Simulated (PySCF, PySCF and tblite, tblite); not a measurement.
# C8H15+: a path driven as ring inversion, and NMR exchange, part 2 of 4

PySCF and tblite. Atoms count from 0. Earlier steps stand in the parts before.

## 12. Saddle search, leg 4

The job: settings as JSON, then the geometry in Å.

```
{"job": {"xc": "GFN2-xTB", "basis": "xTB", "kind": "saddle"}, "charge": 1, "multiplicity": 1}
C      2.545243    -0.538371     0.133383
C      1.165316    -0.114210     0.336260
C      0.214013    -1.011620     0.948002
C     -0.491928    -1.419010    -0.390968
C     -1.690354    -0.542424    -0.772282
C     -1.863557     0.848385    -0.124097
C     -0.633896     1.671043     0.314928
C      0.733730     1.188237    -0.158802
H      3.067090    -0.355838     1.081819
H      3.066302     0.021786    -0.640154
H      2.637124    -1.611205    -0.035362
H      0.668419    -1.875090     1.428026
H     -0.522163    -0.552117     1.600427
H      0.230173    -1.442179    -1.212393
H     -0.810806    -2.452992    -0.252474
H     -2.596813    -1.096126    -0.521243
H     -1.690002    -0.430146    -1.856246
H     -2.511214     0.746268     0.746123
H     -2.427657     1.436890    -0.847023
H     -0.607717     1.736010     1.404491
H     -0.761605     2.691032    -0.047291
H      0.780126     1.178461    -1.256574
H      1.500174     1.923216     0.121452
```

Standard output:

```text
step      E/eV     max force
  0    -661.75821   0.0631
  1    -661.75205   0.0939
  2    -661.74622   0.2108
  3    -661.75057   0.0557
  4    -661.74846   0.0698
  5    -661.74728   0.0775
  6    -661.74743   0.0538
  7    -661.74872   0.0541
  8    -661.74909   0.0169
  9    -661.74915   0.0276
 10    -661.74908   0.0316
 11    -661.74918   0.0017
lowest wavenumbers (cm-1): -226.9 71.0 98.4 169.6 247.3 310.8
```

Point group C1; 1 imaginary mode, 227i cm⁻¹, carried by C4, H16, H15, C5. Steps downhill from it reached both ends.

## 13. Shieldings, start: PBE0/pcSseg-1

The job: settings as JSON, then the geometry in Å.

```
{"job": {"kind": "nmr", "xc": "PBE0", "basis": "pcSseg-1", "pop": false}, "charge": 1, "multiplicity": 1}
C      2.335410    -0.563208     1.021291
C      1.240115    -0.151117     0.154678
C      0.555866    -1.153705    -0.635780
C     -0.836397    -1.420959     0.035278
C     -1.922700    -0.459973    -0.418057
C     -1.700155     0.987527     0.017659
C     -0.450971     1.626277    -0.588794
C      0.831837     1.242039     0.144247
H      2.758216     0.245884     1.611288
H      3.121938    -1.034196     0.423342
H      2.000980    -1.364464     1.687893
H      0.341051    -0.797220    -1.645092
H      1.116219    -2.086667    -0.680895
H     -1.113328    -2.434523    -0.254098
H     -0.737612    -1.399784     1.121340
H     -2.867755    -0.806178     0.003931
H     -2.019048    -0.501207    -1.504599
H     -1.650585     1.042738     1.106730
H     -2.568082     1.566621    -0.296754
H     -0.547306     2.710634    -0.528212
H     -0.383109     1.370212    -1.647999
H      1.684983     1.787829    -0.292833
H      0.805680     1.620425     1.175514
```

Standard output:

```text
coarse grid: 17992 points
cycle   1  E = -313.0678659147  dE =  1.167e+00  |g| = 4.588e-01  |ddm| = 4.124e+00
cycle   2  E = -313.0386043882  dE =  2.926e-02  |g| = 5.831e-01  |ddm| = 1.036e+00
cycle   3  E = -313.1220836779  dE = -8.348e-02  |g| = 7.373e-02  |ddm| = 5.494e-01
cycle   4  E = -313.1232641778  dE = -1.180e-03  |g| = 2.849e-02  |ddm| = 8.724e-02
cycle   5  E = -313.1234653770  dE = -2.012e-04  |g| = 6.689e-03  |ddm| = 2.906e-02
cycle   6  E = -313.1234758307  dE = -1.045e-05  |g| = 1.274e-03  |ddm| = 7.293e-03
cycle   7  E = -313.1234762379  dE = -4.073e-07  |g| = 3.680e-04  |ddm| = 1.616e-03
final grid: 170248 points
cycle   8  E = -313.1740286776  dE = -8.263e-05  |g| = 9.816e-03  |ddm| = 4.511e-02
cycle   9  E = -313.1740216868  dE =  6.991e-06  |g| = 1.124e-02  |ddm| = 1.758e-02
cycle  10  E = -313.1740537665  dE = -3.208e-05  |g| = 9.915e-04  |ddm| = 1.001e-02
cycle  11  E = -313.1740539812  dE = -2.147e-07  |g| = 2.465e-04  |ddm| = 1.249e-03
cycle  12  E = -313.1740539951  dE = -1.387e-08  |g| = 7.324e-05  |ddm| = 2.615e-04
cycle  13  E = -313.1740539964  dE = -1.284e-09  |g| = 1.962e-05  |ddm| = 8.306e-05
cycle  14  E = -313.1740539965  dE = -9.288e-11  |g| = 3.449e-06  |ddm| = 1.860e-05
converged SCF energy = -313.1740539965

GIAO shielding tensors (ppm)
atom      isotropic    diamagn.    paramagn.     s11        s22        s33       span
  0 C      139.060     248.810    -109.749    102.203    146.643    168.336     66.133
  1 C     -155.793     265.004    -420.797   -328.922   -291.896    153.439    482.361
  2 C      123.497     252.825    -129.328     81.723    129.857    158.910     77.186
  3 C      150.705     251.123    -100.417    129.351    152.841    169.924     40.572
  4 C      149.714     248.587     -98.873    145.857    150.002    153.283      7.425
  5 C      159.145     248.742     -89.597    150.367    156.008    171.060     20.693
  6 C      161.447     250.606     -89.159    151.309    162.414    170.619     19.310
  7 C      117.417     252.898    -135.481     76.726    133.400    142.124     65.398
  8 H       27.960      28.293      -0.333     24.229     28.064     31.588      7.359
  9 H       27.860      26.242       1.618     23.939     26.644     32.998      9.059
 10 H       27.689      27.917      -0.229     24.636     26.979     31.451      6.815
 11 H       27.339      31.923      -4.584     24.000     27.570     30.447      6.446
 12 H       27.663      31.981      -4.318     23.466     27.050     32.472      9.006
 13 H       28.620      29.814      -1.194     23.043     27.439     35.379     12.335
 14 H       30.261      32.513      -2.251     26.343     29.708     34.733      8.390
 15 H       29.236      28.881       0.354     23.960     27.409     36.338     12.378
 16 H       29.623      30.556      -0.933     25.807     28.466     34.596      8.790
 17 H       30.776      31.436      -0.660     27.182     28.984     36.163      8.981
 18 H       29.329      29.082       0.247     23.932     27.592     36.463     12.531
 19 H       29.214      29.499      -0.285     23.763     27.543     36.336     12.573
 20 H       29.556      31.798      -2.241     26.812     28.004     33.853      7.041
 21 H       27.381      28.968      -1.587     22.295     26.805     33.044     10.749
 22 H       27.130      31.055      -3.925     23.537     27.262     30.592      7.055
```

It took 31 s on 1 thread of Arm Neoverse V2, shared host; peak memory 0.98 GiB.

This run: HOMO -13.22 eV, LUMO -8.05 eV.

## 14. Shieldings, saddle of leg 4: PBE0/pcSseg-1

The job: settings as JSON, then the geometry in Å.

```
{"job": {"kind": "nmr", "xc": "PBE0", "basis": "pcSseg-1", "pop": false}, "charge": 1, "multiplicity": 1}
C      2.553832    -0.506112     0.061329
C      1.183232    -0.094583     0.333114
C      0.262298    -1.011331     0.964080
C     -0.521484    -1.449928    -0.319575
C     -1.698784    -0.561373    -0.748058
C     -1.838274     0.903430    -0.256964
C     -0.655219     1.623659     0.406617
C      0.718202     1.212255    -0.110379
H      3.116457    -0.356623     0.992118
H      3.041521     0.080295    -0.714443
H      2.638435    -1.573042    -0.146385
H      0.749428    -1.871405     1.418855
H     -0.445963    -0.564264     1.656281
H      0.176551    -1.573439    -1.151185
H     -0.895428    -2.448826    -0.090579
H     -2.615062    -1.071738    -0.449691
H     -1.701280    -0.551292    -1.838433
H     -2.669323     0.954514     0.446278
H     -2.141486     1.489130    -1.124805
H     -0.679196     1.492115     1.489929
H     -0.785514     2.691472     0.228830
H      0.727912     1.231991    -1.209893
H      1.479144     1.955095     0.162958
```

Standard output:

```text
coarse grid: 17992 points
cycle   1  E = -313.0570107102  dE =  1.162e+00  |g| = 4.439e-01  |ddm| = 4.141e+00
cycle   2  E = -313.0345064710  dE =  2.250e-02  |g| = 5.482e-01  |ddm| = 9.934e-01
cycle   3  E = -313.1071004672  dE = -7.259e-02  |g| = 7.381e-02  |ddm| = 5.193e-01
cycle   4  E = -313.1082921006  dE = -1.192e-03  |g| = 2.783e-02  |ddm| = 8.767e-02
cycle   5  E = -313.1084837702  dE = -1.917e-04  |g| = 6.943e-03  |ddm| = 2.879e-02
cycle   6  E = -313.1084952190  dE = -1.145e-05  |g| = 1.468e-03  |ddm| = 7.445e-03
cycle   7  E = -313.1084957731  dE = -5.541e-07  |g| = 3.321e-04  |ddm| = 1.788e-03
final grid: 170248 points
cycle   8  E = -313.1576216962  dE = -7.212e-05  |g| = 9.536e-03  |ddm| = 4.229e-02
cycle   9  E = -313.1576143293  dE =  7.367e-06  |g| = 1.105e-02  |ddm| = 1.729e-02
cycle  10  E = -313.1576453288  dE = -3.100e-05  |g| = 9.102e-04  |ddm| = 1.010e-02
cycle  11  E = -313.1576455097  dE = -1.809e-07  |g| = 2.273e-04  |ddm| = 1.154e-03
cycle  12  E = -313.1576455216  dE = -1.195e-08  |g| = 6.235e-05  |ddm| = 2.280e-04
cycle  13  E = -313.1576455225  dE = -9.084e-10  |g| = 2.047e-05  |ddm| = 7.542e-05
converged SCF energy = -313.1576455225

GIAO shielding tensors (ppm)
atom      isotropic    diamagn.    paramagn.     s11        s22        s33       span
  0 C      142.802     248.276    -105.475    111.140    147.692    169.573     58.433
  1 C     -132.937     265.548    -398.485   -296.888   -255.538    153.616    450.504
  2 C      126.079     252.888    -126.809     90.838    129.787    157.612     66.775
  3 C      157.285     252.697     -95.412    112.650    169.032    190.172     77.522
  4 C      167.252     244.716     -77.463    138.887    178.682    184.188     45.301
  5 C      169.375     244.825     -75.451    154.163    175.101    178.861     24.698
  6 C      162.259     249.797     -87.538    146.538    168.079    172.160     25.622
  7 C      131.045     252.887    -121.842    101.148    143.430    148.557     47.409
  8 H       28.161      25.817       2.344     24.469     25.963     34.050      9.581
  9 H       27.993      28.251      -0.258     24.276     27.625     32.080      7.804
 10 H       27.846      28.300      -0.454     24.485     27.354     31.699      7.215
 11 H       27.967      31.845      -3.878     24.110     26.675     33.115      9.005
 12 H       26.949      32.046      -5.097     22.891     28.118     29.837      6.947
 13 H       30.063      33.232      -3.170     25.375     30.325     34.488      9.113
 14 H       28.476      30.029      -1.553     22.196     27.369     35.862     13.666
 15 H       29.225      28.756       0.468     22.913     28.514     36.246     13.333
 16 H       29.510      29.767      -0.257     23.924     28.530     36.076     12.152
 17 H       29.400      28.799       0.601     23.996     28.018     36.186     12.191
 18 H       29.588      28.908       0.679     23.710     28.355     36.697     12.987
 19 H       29.270      31.852      -2.582     26.674     27.068     34.067      7.393
 20 H       29.376      29.216       0.161     23.725     27.417     36.987     13.262
 21 H       27.809      31.088      -3.279     24.517     27.453     31.457      6.940
 22 H       27.581      29.971      -2.390     22.152     27.565     33.027     10.876
```

Run time: 29 s. Hardware: 1 thread of Arm Neoverse V2, shared host; peak memory 0.98 GiB.

Key values: HOMO -12.81 eV, LUMO -7.82 eV.

## 15. Single-point energy, minimum 1: PBE0/pcSseg-1

The job: settings as JSON, then the geometry in Å.

```
{"job": {"kind": "sp", "xc": "PBE0", "basis": "pcSseg-1", "pop": false}, "charge": 1, "multiplicity": 1}
C      1.785673    -0.170482     1.306225
C      1.172843    -0.174814    -0.008498
C      0.715179    -1.412649    -0.604544
C     -0.802311    -1.562424    -0.223684
C     -1.685702    -0.374044    -0.573061
C     -1.478664     0.824628     0.360263
C     -0.341267     1.765418    -0.037057
C      0.900878     1.072054    -0.699341
H      1.701428     0.785603     1.819689
H      2.858772    -0.348263     1.152331
H      1.446517    -0.995129     1.933476
H      0.770477    -1.386550    -1.692968
H      1.232372    -2.288897    -0.214525
H     -1.142128    -2.441608    -0.770529
H     -0.878606    -1.773076     0.843667
H     -2.718259    -0.710215    -0.465138
H     -1.553390    -0.081778    -1.615027
H     -1.316626     0.449093     1.372946
H     -2.393903     1.416034     0.385216
H     -0.012602     2.316637     0.842588
H     -0.697577     2.484980    -0.773249
H      0.692887     0.911133    -1.755819
H      1.728867     1.775235    -0.592968
```

Standard output:

```text
coarse grid: 17992 points
cycle   1  E = -313.0695447346  dE =  1.143e+00  |g| = 4.355e-01  |ddm| = 4.114e+00
cycle   2  E = -313.0418222961  dE =  2.772e-02  |g| = 5.576e-01  |ddm| = 9.330e-01
cycle   3  E = -313.1178163140  dE = -7.599e-02  |g| = 7.487e-02  |ddm| = 5.077e-01
cycle   4  E = -313.1190441657  dE = -1.228e-03  |g| = 2.764e-02  |ddm| = 8.492e-02
cycle   5  E = -313.1192294007  dE = -1.852e-04  |g| = 6.730e-03  |ddm| = 2.710e-02
cycle   6  E = -313.1192396118  dE = -1.021e-05  |g| = 1.289e-03  |ddm| = 7.058e-03
cycle   7  E = -313.1192400190  dE = -4.072e-07  |g| = 3.724e-04  |ddm| = 1.490e-03
final grid: 170248 points
cycle   8  E = -313.1700050065  dE = -9.598e-05  |g| = 9.798e-03  |ddm| = 5.025e-02
cycle   9  E = -313.1699979851  dE =  7.021e-06  |g| = 1.125e-02  |ddm| = 1.711e-02
cycle  10  E = -313.1700299193  dE = -3.193e-05  |g| = 9.972e-04  |ddm| = 9.727e-03
cycle  11  E = -313.1700301345  dE = -2.151e-07  |g| = 2.322e-04  |ddm| = 1.232e-03
cycle  12  E = -313.1700301465  dE = -1.204e-08  |g| = 7.375e-05  |ddm| = 2.415e-04
cycle  13  E = -313.1700301478  dE = -1.351e-09  |g| = 1.352e-05  |ddm| = 7.483e-05
cycle  14  E = -313.1700301479  dE = -4.229e-11  |g| = 4.832e-06  |ddm| = 1.510e-05
converged SCF energy = -313.1700301479
```

Wall time 16 s (1 thread of Arm Neoverse V2, shared host); peak memory 0.79 GiB.

This run: HOMO -13.34 eV, LUMO -7.98 eV.

**Single-point energy, saddle of leg 2: PBE0/pcSseg-1**

The job: settings as JSON, then the geometry in Å.

```
{"job": {"kind": "sp", "xc": "PBE0", "basis": "pcSseg-1", "pop": false}, "charge": 1, "multiplicity": 1}
C      2.165248    -0.052058     1.163613
C      1.169037    -0.190385     0.112423
C      0.502625    -1.463779    -0.071047
C     -0.978705    -1.555454    -0.533471
C     -1.774051    -0.257513    -0.698615
C     -1.484362     0.778996     0.388427
C     -0.338894     1.709506     0.000896
C      0.839742     0.962266    -0.707137
H      1.685640     0.475967     1.998573
H      3.000955     0.581830     0.867463
H      2.518133    -1.004416     1.554251
H      1.112726    -1.918228    -0.870738
H      0.661362    -2.107586     0.798511
H     -1.039356    -2.119305    -1.463698
H     -1.479712    -2.154835     0.228222
H     -2.827274    -0.535780    -0.652154
H     -1.616418     0.183551    -1.682824
H     -1.264750     0.265467     1.326723
H     -2.370638     1.390434     0.556432
H      0.048392     2.222845     0.880471
H     -0.693022     2.460439    -0.704889
H      0.494686     0.664723    -1.695659
H      1.668635     1.663313    -0.795772
```

Standard output:

```text
coarse grid: 17992 points
cycle   1  E = -313.0604637490  dE =  1.157e+00  |g| = 4.479e-01  |ddm| = 4.142e+00
cycle   2  E = -313.0313437881  dE =  2.912e-02  |g| = 5.735e-01  |ddm| = 1.009e+00
cycle   3  E = -313.1121203529  dE = -8.078e-02  |g| = 7.251e-02  |ddm| = 5.428e-01
cycle   4  E = -313.1132643259  dE = -1.144e-03  |g| = 2.711e-02  |ddm| = 8.518e-02
cycle   5  E = -313.1134433543  dE = -1.790e-04  |g| = 6.780e-03  |ddm| = 2.853e-02
cycle   6  E = -313.1134539228  dE = -1.057e-05  |g| = 1.230e-03  |ddm| = 7.530e-03
cycle   7  E = -313.1134542914  dE = -3.685e-07  |g| = 3.729e-04  |ddm| = 1.500e-03
final grid: 170248 points
cycle   8  E = -313.1639837638  dE = -8.289e-05  |g| = 9.613e-03  |ddm| = 4.737e-02
cycle   9  E = -313.1639768127  dE =  6.951e-06  |g| = 1.104e-02  |ddm| = 1.734e-02
cycle  10  E = -313.1640077216  dE = -3.091e-05  |g| = 9.552e-04  |ddm| = 9.820e-03
cycle  11  E = -313.1640079184  dE = -1.968e-07  |g| = 2.372e-04  |ddm| = 1.203e-03
cycle  12  E = -313.1640079312  dE = -1.282e-08  |g| = 6.761e-05  |ddm| = 2.339e-04
cycle  13  E = -313.1640079323  dE = -1.108e-09  |g| = 1.553e-05  |ddm| = 7.769e-05
cycle  14  E = -313.1640079324  dE = -5.662e-11  |g| = 3.728e-06  |ddm| = 1.737e-05
converged SCF energy = -313.1640079324
```

It took 16 s on 1 thread of Arm Neoverse V2, shared host; peak memory 0.76 GiB.

This run: HOMO -13.20 eV, LUMO -7.97 eV.

## 16. Single-point energy, minimum 2: PBE0/pcSseg-1

The job: settings as JSON, then the geometry in Å.

```
{"job": {"kind": "sp", "xc": "PBE0", "basis": "pcSseg-1", "pop": false}, "charge": 1, "multiplicity": 1}
C      2.155133    -0.160394     1.251404
C      1.149752    -0.211136     0.203008
C      0.359425    -1.415022     0.006686
C     -0.851003    -1.295225    -0.913809
C     -1.939127    -0.404195    -0.305009
C     -1.399504     0.807680     0.454849
C     -0.408041     1.657578    -0.334146
C      0.948501     0.943716    -0.658830
H      1.932565     0.672311     1.927720
H      3.128045     0.107355     0.827802
H      2.240286    -1.079767     1.825222
H      1.064349    -2.147724    -0.420369
H      0.086102    -1.861637     0.970698
H     -0.546294    -0.906410    -1.886280
H     -1.262300    -2.289245    -1.086910
H     -2.545465    -0.990452     0.386250
H     -2.596152    -0.065476    -1.105788
H     -0.936071     0.485319     1.391022
H     -2.245654     1.441726     0.722121
H     -0.163741     2.537091     0.261414
H     -0.867176     1.996015    -1.261318
H      0.878698     0.598376    -1.694107
H      1.760752     1.664707    -0.576928
```

Standard output:

```text
coarse grid: 17992 points
cycle   1  E = -313.0631109048  dE =  1.171e+00  |g| = 4.588e-01  |ddm| = 4.157e+00
cycle   2  E = -313.0332195798  dE =  2.989e-02  |g| = 5.854e-01  |ddm| = 1.029e+00
cycle   3  E = -313.1173313501  dE = -8.411e-02  |g| = 7.113e-02  |ddm| = 5.515e-01
cycle   4  E = -313.1184269954  dE = -1.096e-03  |g| = 2.720e-02  |ddm| = 8.311e-02
cycle   5  E = -313.1186083882  dE = -1.814e-04  |g| = 6.892e-03  |ddm| = 2.928e-02
cycle   6  E = -313.1186193051  dE = -1.092e-05  |g| = 1.346e-03  |ddm| = 7.870e-03
cycle   7  E = -313.1186197530  dE = -4.479e-07  |g| = 3.696e-04  |ddm| = 1.647e-03
final grid: 170248 points
cycle   8  E = -313.1688953171  dE = -8.638e-05  |g| = 9.365e-03  |ddm| = 4.784e-02
cycle   9  E = -313.1688889298  dE =  6.387e-06  |g| = 1.073e-02  |ddm| = 1.669e-02
cycle  10  E = -313.1689180076  dE = -2.908e-05  |g| = 9.575e-04  |ddm| = 9.498e-03
cycle  11  E = -313.1689182057  dE = -1.981e-07  |g| = 2.376e-04  |ddm| = 1.209e-03
cycle  12  E = -313.1689182185  dE = -1.284e-08  |g| = 6.505e-05  |ddm| = 2.372e-04
cycle  13  E = -313.1689182196  dE = -1.032e-09  |g| = 1.168e-05  |ddm| = 6.862e-05
cycle  14  E = -313.1689182196  dE = -3.286e-11  |g| = 3.161e-06  |ddm| = 1.486e-05
converged SCF energy = -313.1689182196
```

Wall time 16 s (1 thread of Arm Neoverse V2, shared host); peak memory 0.76 GiB.

This run: HOMO -13.22 eV, LUMO -8.10 eV.

**Single-point energy, saddle of leg 3: PBE0/pcSseg-1**

The job: settings as JSON, then the geometry in Å.

```
{"job": {"kind": "sp", "xc": "PBE0", "basis": "pcSseg-1", "pop": false}, "charge": 1, "multiplicity": 1}
C      2.629467    -0.298990     0.536906
C      1.215413    -0.158881     0.230935
C      0.288514    -1.229013     0.543435
C     -0.826312    -1.528834    -0.486019
C     -1.716985    -0.340560    -0.877822
C     -1.783178     0.740676     0.197274
C     -0.568384     1.678709     0.180225
C      0.743783     1.074979    -0.371946
H      2.834360     0.278753     1.447633
H      3.257184     0.169174    -0.223988
H      2.940425    -1.325180     0.716169
H      0.809484    -2.155447     0.792113
H     -0.224082    -0.894269     1.459518
H     -0.362570    -1.957582    -1.375776
H     -1.442435    -2.308244    -0.037903
H     -2.721576    -0.724092    -1.058598
H     -1.391773     0.101554    -1.820332
H     -1.911027     0.277655     1.176687
H     -2.674010     1.348787     0.036707
H     -0.375688     2.056852     1.185578
H     -0.788259     2.540105    -0.450351
H      0.546438     0.811791    -1.422797
H      1.521212     1.842055    -0.377645
```

Standard output:

```text
coarse grid: 17992 points
cycle   1  E = -313.0589729790  dE =  1.164e+00  |g| = 4.544e-01  |ddm| = 4.157e+00
cycle   2  E = -313.0309283535  dE =  2.804e-02  |g| = 5.761e-01  |ddm| = 1.036e+00
cycle   3  E = -313.1124212033  dE = -8.149e-02  |g| = 6.865e-02  |ddm| = 5.511e-01
cycle   4  E = -313.1134647099  dE = -1.044e-03  |g| = 2.517e-02  |ddm| = 8.424e-02
cycle   5  E = -313.1136216905  dE = -1.570e-04  |g| = 6.313e-03  |ddm| = 2.697e-02
cycle   6  E = -313.1136310098  dE = -9.319e-06  |g| = 9.933e-04  |ddm| = 7.469e-03
final grid: 170248 points
cycle   7  E = -313.1645711946  dE = -8.590e-05  |g| = 1.006e-02  |ddm| = 4.376e-02
cycle   8  E = -313.1645632781  dE =  7.917e-06  |g| = 1.162e-02  |ddm| = 1.831e-02
cycle   9  E = -313.1645976423  dE = -3.436e-05  |g| = 9.245e-04  |ddm| = 1.045e-02
cycle  10  E = -313.1645978277  dE = -1.855e-07  |g| = 2.350e-04  |ddm| = 1.240e-03
cycle  11  E = -313.1645978404  dE = -1.266e-08  |g| = 7.010e-05  |ddm| = 2.537e-04
cycle  12  E = -313.1645978416  dE = -1.223e-09  |g| = 1.452e-05  |ddm| = 7.821e-05
cycle  13  E = -313.1645978417  dE = -4.877e-11  |g| = 3.938e-06  |ddm| = 1.383e-05
converged SCF energy = -313.1645978417
```

Run time: 15 s. Hardware: 1 thread of Arm Neoverse V2, shared host; peak memory 0.76 GiB.

In short: HOMO -13.21 eV, LUMO -8.11 eV.

[end of part 2 of 4]
